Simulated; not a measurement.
# CdTe2: optical response

The task, for CdTe2: get the dielectric function, estimate band transport and compute the clamped-ion elastic constants.

Program: an electronic-structure code. Level of theory: DFT PBEsol, scalar-relativistic, plane waves, PAW. These are calculated values, not measurements.

3 further runs of the same task are left out: 3 set aside as unsound or not needed.

### 1 The structure to begin with

The structure is tetragonal, space group I4/mcm (No. 140). Conventional cell: a = 6.555 Å, b = 6.555 Å, c = 7.771 Å, α = 90.00°, β = 90.00°, γ = 90.00°. Around Cd (site symmetry 422) lie 8 Te at 3.16 Å. Te (site symmetry m2m) has 1 Te at 2.80 Å and 4 Cd at 3.16 Å as nearest neighbours.

As a file:

```cif
data_structure
_symmetry_space_group_name_H-M 'I4/mcm'
_symmetry_Int_Tables_number 140
_cell_length_a 6.5548
_cell_length_b 6.5548
_cell_length_c 7.7711
_cell_angle_alpha 90.000
_cell_angle_beta 90.000
_cell_angle_gamma 90.000
_cell_volume 333.88
loop_
_atom_site_label
_atom_site_type_symbol
_atom_site_symmetry_multiplicity
_atom_site_Wyckoff_symbol
_atom_site_fract_x
_atom_site_fract_y
_atom_site_fract_z
_atom_site_occupancy
Cd1 Cd 4 a 0.00000 0.00000 0.75000 1
Te1 Te 8 h 0.34920 0.84920 0.50000 1
```

This is a trial structure built by rule; it need not be a known or stable form of this composition.

This cell was relaxed beforehand with the same method: volume 27.82 Å³/atom, gap on the mesh none (metal).

The cell was built by a swap of Ba by Cd in BaTe2; it need not be the stable form of this composition.

### 2 Optical spectrum

Contents of input.yaml:

```yaml
crystal:
  lattice:
    - [-3.2773769595, 3.2773769595, 3.8855625745]
    - [3.2773769595, -3.2773769595, 3.8855625745]
    - [3.2773769595, 3.2773769595, -3.8855625745]
  atoms:
    - { symbol: Cd, position: [0.75, 0.75, 0.0] }
    - { symbol: Cd, position: [0.25, 0.25, 0.0] }
    - { symbol: Te, position: [0.3491986289, 0.8491986289, 0.1983972578] }
    - { symbol: Te, position: [0.8491986289, 0.6508013711, 0.5] }
    - { symbol: Te, position: [0.6508013711, 0.1508013711, 0.8016027422] }
    - { symbol: Te, position: [0.1508013711, 0.3491986289, 0.5] }
basis:
  ecutwfc: 420
kpoints:
  mp_grid: { grid: [8, 8, 8] }
hamiltonian:
  xc: pbesol
scf:
  occupations: { method: fermi_dirac, width: 0.15 }
  n_extra_bands: 24
output:
  eigenvalues: true
  optics: { e_range: [0, 14], sigma: 0.1, nscf_kmesh: { grid: [12, 12, 12] } }
checkpoint:
  read: start.run
  write: ck
  compress: false
  write_wavefunctions: false
  write_every: 100000
```

Started as:

```
dft run input.yaml --threads 2 --pin off --max-ram 7168MiB --backend cpu --events-out ev --progress --plain --runs-dir out
```

Log:

```text
Warning: checkpoint.read: basis.xc_grid differs: saved 2, current 1 (points along each axis for each point of the dense box; where the key is left out runs that use forces, runs that use the stress, dielectric runs by a finite field, finite-displacement phonons, runs of phonons.displacement_patterns under a GGA or a meta-GGA, phonons by method: dfpt, dielectric runs by the response, runs on support functions, runs on PAW files under a meta-GGA or a hybrid on one, runs at kind: all_electron or under a hybrid on a GGA, runs under a text's formulas of a gradient, and runs on PAW files that evaluate rPW86 or Becke's exchange or LYP's correlation can take a finer level, which can go by the root key accuracy; a number is taken as typed: the saved number, typed, holds this deck to the state's level, where the deck is accepted there); the SCF iterates at this deck's level from the saved density; a trajectory continued from that state goes on on another energy surface; basis.xc_grid: 2, typed and accepted, keeps it on the saved one
Warning: RAYON_NUM_THREADS=2 ignored (pool sized by the plan → 2); use --threads N
scf.n_extra_bands = 24 over 52 filled bands (N_el = 104.0): the run solves 76 bands
Engine: dft, x86_64-unknown-linux-gnu
Pseudopotentials: kind: paw
Pseudopotential: Cd, paw, valence charge 20, recommended cutoff 420 eV (normal), Cd.paw
Pseudopotential: Te, paw, valence charge 16, recommended cutoff 420 eV (normal), Te.paw
Functional definition: PBEsol
  exchange = pbesol_x
  correlation = pbesol_c
Crystal: 6 atoms, lattice volume = 166.942 Å³
Basis set: ecut = 420 eV, 3269 PW (Γ)
Bands: 76, of which v1, the nominal top of the filled ones, is band 52 counted from 1 (51 counted from 0)
Symmetry: 16 space group operations
Space group: I4/mcm (ITA 140), of the structure as read, at distance tolerance 5.5e-5 Å
k-points: 59 of 512
Non-local potential: Cd, projectors of the file, l = 0: 3, l = 1: 2, l = 2: 2, l = 3: 1
Non-local potential: Te, projectors of the file, l = 0: 2, l = 1: 2, l = 2: 2, l = 3: 2
PAW form: soft (Blöchl's): semilocal exchange-correlation on the pseudo side does not see the compensation charge
PAW frozen core: Cd, regenerated for the run's functional, and the local potential with it (the file was generated under x = pbe(κ = 0.804, μ = 0.2195149727645171), c = pbe(β = 0.06672455060314922))
PAW frozen core: Te, regenerated for the run's functional, and the local potential with it (the file was generated under x = pbe(κ = 0.804, μ = 0.2195149727645171), c = pbe(β = 0.06672455060314922))
PAW one-centre angular grid: Cd, 590 points (default); XC on 64 Gauss nodes
PAW one-centre angular grid: Te, 590 points (default); XC on 64 Gauss nodes
Initial density: read from a saved state, or passed on in memory by an earlier SCF of this step, an earlier step, the calling program or the single point that the run made first
Initial wavefunctions: pseudopotential atomic-orbital guess
Functional: x = pbesol(κ = 0.804, μ = 0.12345679012345678), c = pbesol(β = 0.046)
iter 1 solved again at ethr=1.12e-7 eV; its pass at ethr=3.10e-3 eV (dr2=1.17e-4 eV) is discarded
SCF iter   1: F=—  HF=-43974.685179 eV  |F-HF|=—  |Δ(HF+E_count)|=         —  Δρ=3.37e-7  dr2=1.04e-10  ethr=1.12e-7  ⟨swp⟩=6.3  Hψ=33937  notcnv=0  defer=5
eigensolver tolerance schedule: the retry pair's looser diagonalisation over-reported the residual by 1124087.52 of it (diagonalisation noise at an unbounded share of the residual, at the tolerance the schedule requests for it); recorded, not acted on — ethr = c·dr2/N_el stays at c = 1.0e-1
preconditioner: auto → Kerker (q_TF=auto, 2.521 Å⁻¹)  [metal: Δε(μ)=0.039 eV  Ē_g=13.767 eV  σ=0.150 eV  W_gap=0.07  n_scr=50 (ndim 8)  ℏωp=19.9 eV  f_vac=0.000  D(μ)=1.20/eV (n_scr^D=0)]
SCF iter   2: F=—  HF=-43974.685245 eV  |F-HF|=—  |Δ(HF+E_count)|=   6.64e-5  Δρ=1.79e-7  dr2=3.21e-11  ethr=1.00e-12  ⟨swp⟩=4.0  Hψ=11340  notcnv=0  defer=4
SCF iter   3: F=—  HF=-43974.685245 eV  |F-HF|=—  |Δ(HF+E_count)|=  2.18e-11  Δρ=1.13e-7  dr2=1.27e-11  ethr=1.00e-12  ⟨swp⟩=9.3  Hψ=16640  notcnv=0
SCF iter   4: F=-43974.685245 eV  HF=-43974.685245 eV  |F-HF|=1.46e-11  |Δ(HF+E_count)|=  2.18e-11  Δρ=4.40e-8  dr2=2.00e-12  ethr=1.00e-12  ⟨swp⟩=3.0  Hψ=8318  notcnv=0
SCF 1 converged in 4 iterations: F = -43974.685245 eV  dr2 = 2.00e-12
NSCF: frozen V_eff on 163 k-points
Optics k sum: 0 of 163 k-points
[...]
SCF converged after 4 iterations
Free energy (F): -43974.685245 eV
Harris-Foulkes:  -43974.685245 eV  (|F-HF|=1.46e-11)
Internal energy: -43974.585325 eV  (E = F + TS)
E sigma→0 (E₀):  -43974.635285 eV
Entropy (-TS):   -0.099921 eV (-16.653 meV/atom)
Fermi energy:    11.109555 eV
--- Per-component energies (eV) ---
  E_band       = -1830.562711
  E_kinetic    = 1734.220014
  E_local      = -11270.760047  (includes V_loc(G=0)·N_el)
  E_nonlocal   = -1158.311238
  E_hartree    = 6162.283512
  E_xc         = -844.952196
  E_vxc        = -859.389017  (∫ρ·V_xc dr)
  E_paw        = -26366.746674  (= ΣΔE_a)
  E_vpaw       = -2600.888595  (= ΣTr[D̂ρ^β])
  E_aug_tail   = -0.000737  (compensation charges beyond the density's cutoff)
  E_ewald      = -12232.501139
  E_core_change = 2.183180  (= ΣΔE_core)
  E_smearing   = -0.099921  (= −TS)
  E_closure    = -0.000000  (closes the sum)
  Σ components = -43974.685245   (vs F -43974.685245, Δ=0.00e0)
--- Band table (eV; the first three rows and the last of 59) ---
  k-point 0: bands = ["-91.5159", "-91.5159", "-52.6185", "-52.6177", "-52.6049", "-52.6049", "-52.6049", "-52.6049", "-26.1836", "-26.1788", "-26.1087", "-26.1087", "-26.0757", "-26.0647", "-26.0569", "-26.0569", "-26.0526", "-26.0481", "-26.0131", "-26.0131", "-25.9284", "-25.9284", "-25.9282", "-25.9276", "-25.9228", "-25.9196", "-25.9153", "-25.9153", "-2.3603", "-0.3373", "0.4253", "0.4253", "2.3307", "2.4148", "2.4246", "2.4680", "2.4680", "2.4722", "2.5327", "2.6034", "2.9083", "2.9083", "6.4299", "6.5006", "6.6947", "7.1548", "7.1548", "8.0182", "8.0182", "8.5471", "8.8756", "8.9654", "11.6654", "12.0045", "13.5764", "13.5764", "15.4381", "16.7914", "16.7914", "17.1072", "17.5499", "17.5499", "18.2725", "18.8495", "19.0301", "19.1705", "19.1705", "20.4980", "20.5041", "21.0177", "21.5920", "22.0916", "22.0916", "22.8016", "22.8225", "22.8225"]
  k-point 1: bands = ["-91.5159", "-91.5159", "-52.6185", "-52.6177", "-52.6049", "-52.6049", "-52.6049", "-52.6049", "-26.1834", "-26.1792", "-26.1088", "-26.1084", "-26.0751", "-26.0659", "-26.0570", "-26.0561", "-26.0523", "-26.0484", "-26.0131", "-26.0129", "-25.9287", "-25.9284", "-25.9277", "-25.9270", "-25.9230", "-25.9203", "-25.9153", "-25.9150", "-2.2730", "-0.5401", "0.4396", "0.5435", "2.3279", "2.4209", "2.4500", "2.4569", "2.4615", "2.4686", "2.5211", "2.5999", "2.8242", "2.8432", "5.8847", "6.5326", "6.6009", "7.4912", "7.5403", "7.5997", "8.3244", "8.9746", "9.1223", "9.6212", "11.1999", "11.4519", "13.3941", "13.6510", "15.1976", "16.3082", "17.0440", "17.2293", "17.4100", "17.6703", "17.9008", "18.0997", "18.9935", "19.3917", "19.5970", "20.4812", "20.7605", "21.3978", "21.6966", "21.7417", "22.1135", "22.4782", "22.5085", "23.2325"]
  k-point 2: bands = ["-91.5159", "-91.5159", "-52.6185", "-52.6177", "-52.6049", "-52.6049", "-52.6049", "-52.6049", "-26.1826", "-26.1802", "-26.1093", "-26.1084", "-26.0733", "-26.0681", "-26.0567", "-26.0552", "-26.0518", "-26.0492", "-26.0131", "-26.0127", "-25.9289", "-25.9284", "-25.9264", "-25.9262", "-25.9236", "-25.9216", "-25.9154", "-25.9150", "-2.0240", "-0.8554", "0.4764", "0.5209", "2.3219", "2.4090", "2.4263", "2.4559", "2.4692", "2.4909", "2.5104", "2.5947", "2.6477", "2.7000", "5.7152", "6.7634", "6.7657", "7.0253", "7.1173", "8.2435", "9.2563", "9.3695", "9.8520", "10.4704", "10.7841", "10.7979", "12.7320", "13.4552", "14.7076", "15.4485", "16.3447", "16.8105", "16.9459", "17.8266", "18.1895", "18.3466", "18.8216", "19.6476", "20.0078", "20.3898", "20.7146", "20.8526", "21.2039", "22.0339", "22.1600", "22.9004", "23.1302", "23.2191"]
  k-point 58: bands = ["-91.5159", "-91.5159", "-52.6185", "-52.6177", "-52.6049", "-52.6049", "-52.6049", "-52.6049", "-26.1839", "-26.1786", "-26.1086", "-26.1086", "-26.0757", "-26.0648", "-26.0568", "-26.0568", "-26.0525", "-26.0493", "-26.0126", "-26.0126", "-25.9286", "-25.9286", "-25.9268", "-25.9265", "-25.9232", "-25.9196", "-25.9160", "-25.9160", "-1.7600", "-0.6187", "0.3854", "0.3854", "2.2912", "2.2950", "2.2950", "2.3963", "2.4205", "2.4205", "2.5103", "2.5140", "2.5209", "2.6339", "4.9455", "5.0068", "6.4866", "7.7668", "7.9522", "7.9522", "9.9403", "10.4720", "10.4720", "12.1371", "12.8003", "13.5634", "13.5634", "14.5896", "14.5896", "14.9404", "15.0078", "15.5652", "15.5652", "15.8070", "16.0025", "16.6649", "18.6675", "18.6675", "19.3466", "19.8177", "19.8587", "19.8587", "20.1787", "20.1787", "20.4129", "20.5184", "20.9387", "21.4820"]
```

It took 5.4 min on 2 threads of Intel Xeon 6975P-C (Granite Rapids), shared host; peak memory 4.9 GiB.

This is the independent-particle response: no local fields and no excitons. The Drude term is undamped. The solved bands cover transitions up to 9.9 eV in what follows. From optics.tsv, light polarised along z:

```
E (eV)     n     κ  reflectivity  α (10⁵ cm⁻¹)
   0.6  0.31  2.88          0.87          1.75
   1.2  3.28  0.49          0.29          0.60
   1.8  4.24  1.46          0.43          2.66
   2.4  3.93  2.17          0.46          5.28
   3.0  2.94  2.83          0.50          8.62
   3.6  1.93  1.98          0.38          7.24
   4.2  2.51  1.17          0.27          4.99
   4.8  2.53  1.99          0.38          9.68
   5.4  2.17  2.28          0.43         12.47
   6.0  1.90  2.43          0.47         14.75
   6.6  1.36  2.38          0.52         15.91
   7.2  1.09  2.19          0.52         16.00
   7.8  0.90  1.92          0.51         15.15
   8.4  0.89  1.70          0.45         14.49
   9.0  0.73  1.65          0.49         15.03
   9.6  0.66  1.55          0.49         15.12
```

### 3 States by energy, for transport

Edit input.yaml of step 2 so:

```diff
@@ -20,6 +20,5 @@
   occupations: { method: fermi_dirac, width: 0.15 }
-  n_extra_bands: 24
 output:
   eigenvalues: true
-  optics: { e_range: [0, 14], sigma: 0.1, nscf_kmesh: { grid: [12, 12, 12] } }
+  states_by_energy: {}
 checkpoint:
```

Started as:

```
dft run input.yaml --threads 2 --pin off --max-ram 7168MiB --backend cpu --events-out ev --progress --plain --runs-dir out
```

Log:

```text
Warning: checkpoint.read: basis.xc_grid differs: saved 2, current 1 (points along each axis for each point of the dense box; where the key is left out runs that use forces, runs that use the stress, dielectric runs by a finite field, finite-displacement phonons, runs of phonons.displacement_patterns under a GGA or a meta-GGA, phonons by method: dfpt, dielectric runs by the response, runs on support functions, runs on PAW files under a meta-GGA or a hybrid on one, runs at kind: all_electron or under a hybrid on a GGA, runs under a text's formulas of a gradient, and runs on PAW files that evaluate rPW86 or Becke's exchange or LYP's correlation can take a finer level, which can go by the root key accuracy; a number is taken as typed: the saved number, typed, holds this deck to the state's level, where the deck is accepted there); the SCF iterates at this deck's level from the saved density; a trajectory continued from that state goes on on another energy surface; basis.xc_grid: 2, typed and accepted, keeps it on the saved one
Warning: RAYON_NUM_THREADS=2 ignored (pool sized by the plan → 2); use --threads N
band count auto-derived: 64 (N_el = 104.0; filled up to band 52; 63 by the electrons, moments and atoms)
Engine: dft, x86_64-unknown-linux-gnu
Pseudopotentials: kind: paw
Pseudopotential: Cd, paw, valence charge 20, recommended cutoff 420 eV (normal), Cd.paw
Pseudopotential: Te, paw, valence charge 16, recommended cutoff 420 eV (normal), Te.paw
Functional definition: PBEsol
  exchange = pbesol_x
  correlation = pbesol_c
Crystal: 6 atoms, lattice volume = 166.942 Å³
Basis set: ecut = 420 eV, 3269 PW (Γ)
Bands: 64, of which v1, the nominal top of the filled ones, is band 52 counted from 1 (51 counted from 0)
Symmetry: 16 space group operations
Space group: I4/mcm (ITA 140), of the structure as read, at distance tolerance 5.5e-5 Å
k-points: 59 of 512
Non-local potential: Cd, projectors of the file, l = 0: 3, l = 1: 2, l = 2: 2, l = 3: 1
Non-local potential: Te, projectors of the file, l = 0: 2, l = 1: 2, l = 2: 2, l = 3: 2
PAW form: soft (Blöchl's): semilocal exchange-correlation on the pseudo side does not see the compensation charge
PAW frozen core: Cd, regenerated for the run's functional, and the local potential with it (the file was generated under x = pbe(κ = 0.804, μ = 0.2195149727645171), c = pbe(β = 0.06672455060314922))
PAW frozen core: Te, regenerated for the run's functional, and the local potential with it (the file was generated under x = pbe(κ = 0.804, μ = 0.2195149727645171), c = pbe(β = 0.06672455060314922))
PAW one-centre angular grid: Cd, 590 points (default); XC on 64 Gauss nodes
PAW one-centre angular grid: Te, 590 points (default); XC on 64 Gauss nodes
Initial density: read from a saved state, or passed on in memory by an earlier SCF of this step, an earlier step, the calling program or the single point that the run made first
Initial wavefunctions: pseudopotential atomic-orbital guess
Functional: x = pbesol(κ = 0.804, μ = 0.12345679012345678), c = pbesol(β = 0.046)
iter 1 solved again at ethr=1.32e-7 eV; its pass at ethr=3.10e-3 eV (dr2=1.37e-4 eV) is discarded
SCF iter   1: F=—  HF=-43974.685183 eV  |F-HF|=—  |Δ(HF+E_count)|=         —  Δρ=5.99e-7  dr2=7.31e-10  ethr=1.32e-7  ⟨swp⟩=3.9  Hψ=24167  notcnv=0
eigensolver tolerance schedule: the retry pair's looser diagonalisation over-reported the residual by 187764.97 of it (diagonalisation noise at an unbounded share of the residual, at the tolerance the schedule requests for it); recorded, not acted on — ethr = c·dr2/N_el stays at c = 1.0e-1
preconditioner: auto → Kerker (q_TF=auto, 2.521 Å⁻¹)  [metal: Δε(μ)=0.039 eV  Ē_g=10.790 eV  σ=0.150 eV  W_gap=0.07  n_scr=50 (ndim 8)  ℏωp=19.9 eV  f_vac=0.000  D(μ)=1.20/eV (n_scr^D=0)]
SCF iter   2: F=—  HF=-43974.685245 eV  |F-HF|=—  |Δ(HF+E_count)|=   6.21e-5  Δρ=3.09e-7  dr2=1.33e-10  ethr=1.00e-12  ⟨swp⟩=9.0  Hψ=16623  notcnv=0
SCF iter   3: F=-43974.685245 eV  HF=-43974.685245 eV  |F-HF|=2.91e-11  |Δ(HF+E_count)|=  1.46e-11  Δρ=1.77e-7  dr2=5.37e-11  ethr=1.00e-12  ⟨swp⟩=1.0  Hψ=7944  notcnv=0
SCF 1 converged in 3 iterations: F = -43974.685245 eV  dr2 = 5.37e-11
NSCF: frozen V_eff on 8 k-points
```

Wall time 27 min (2 threads of Intel Xeon 6975P-C (Granite Rapids), shared host).

It was stopped at the time limit.

### 4 Elastic constants, atoms clamped

Edit input.yaml of step 3 so:

```diff
@@ -21,9 +21,8 @@
 output:
+  forces: true
+  stress: true
   eigenvalues: true
-  states_by_energy: {}
-checkpoint:
-  read: start.run
-  write: ck
-  compress: false
-  write_wavefunctions: false
-  write_every: 100000
+elastic:
+  mode: clamped_ion
+  amplitude: 0.005
+  stencil: two_point
```

Started as:

```
dft run input.yaml --threads 2 --pin off --max-ram 7168MiB --backend cpu --events-out ev --progress --plain --runs-dir out
```

Log, shortened:

```text
Warning: RAYON_NUM_THREADS=2 ignored (pool sized by the plan → 2); use --threads N
band count auto-derived: 68 (N_el = 104.0; filled up to band 52; 63 by the electrons, moments and atoms)
[...]
Pseudopotentials: kind: paw
Pseudopotential: Cd, paw, valence charge 20, recommended cutoff 420 eV (normal), Cd.paw
Pseudopotential: Te, paw, valence charge 16, recommended cutoff 420 eV (normal), Te.paw
Functional definition: PBEsol
[...]
Crystal: 6 atoms, lattice volume = 166.942 Å³
Basis set: ecut = 420 eV, 3269 PW (Γ), exchange–correlation on 90×90×90 points (8 copies of the dense FFT grid, shifted against one another)
Bands: 68, of which v1, the nominal top of the filled ones, is band 52 counted from 1 (51 counted from 0)
Symmetry: 16 space group operations
Space group: I4/mcm (ITA 140), of the structure as read, at distance tolerance 5.5e-5 Å
k-points: 59 of 512
[...]
    -5.000e-3      -0.4495      -43974.6840899      11  124464   3270
     5.000e-3       0.4297      -43974.6841236       8   93457   3297
  strain η (Voigt 33):  stress-route row diagonal C_33 = 73.39 GPa, energy-path curvature d²(F+E_count+ΔE)/dδ²/Ω₀ = 73.40 GPa
         δ    σ_33 (GPa)             F (eV)   n_scf  n_hpsi   n_pw
    -5.000e-3      -0.3743      -43974.6842788      11   81102   3278
     5.000e-3       0.3597      -43974.6843075       8   57454   3302
  strain η (Voigt 23):  stress-route row diagonal C_44 = 16.99 GPa, energy-path curvature d²(F+E_count+ΔE)/dδ²/Ω₀ = 17.00 GPa
         δ    σ_23 (GPa)             F (eV)   n_scf  n_hpsi   n_pw
    -5.000e-3      -0.0850      -43974.6850253      10  196326   3285
     5.000e-3       0.0850      -43974.6850253       7  132749   3285
  strain η (Voigt 12):  stress-route row diagonal C_66 = 49.22 GPa, energy-path curvature d²(F+E_count+ΔE)/dδ²/Ω₀ = 49.24 GPa
         δ    σ_12 (GPa)             F (eV)   n_scf  n_hpsi   n_pw
    -5.000e-3      -0.2461      -43974.6846136      10  117223   3284
     5.000e-3       0.2461      -43974.6846136       9  109429   3284
```

It took 2.1 min on 2 threads of Intel Xeon 6975P-C (Granite Rapids), shared host; peak memory 1.5 GiB.

### 5 Outcome

| quantity | value |
| --- | --- |
| highest peak of ε₂ (z) above 0.3 eV | 17.9 at 2.5 eV |
| reflectivity at 2.2 eV (z) | 0.44 |
| C11, C12, C44 (clamped-ion) | 88, 83, 17 GPa |
| C33, C13, C66 (clamped-ion) | 73, 22, 49 GPa |

What this shows: Stability against strain is too close to call: the least eigenvalue, 4.5 GPa, is small, and the k mesh of this metal was not tested. Clamped-ion constants carry the atoms along with the strain; in a stable structure internal relaxation can only soften them. Spin-orbit coupling is left out for Te. For a metal these values are sensitive to the k mesh.
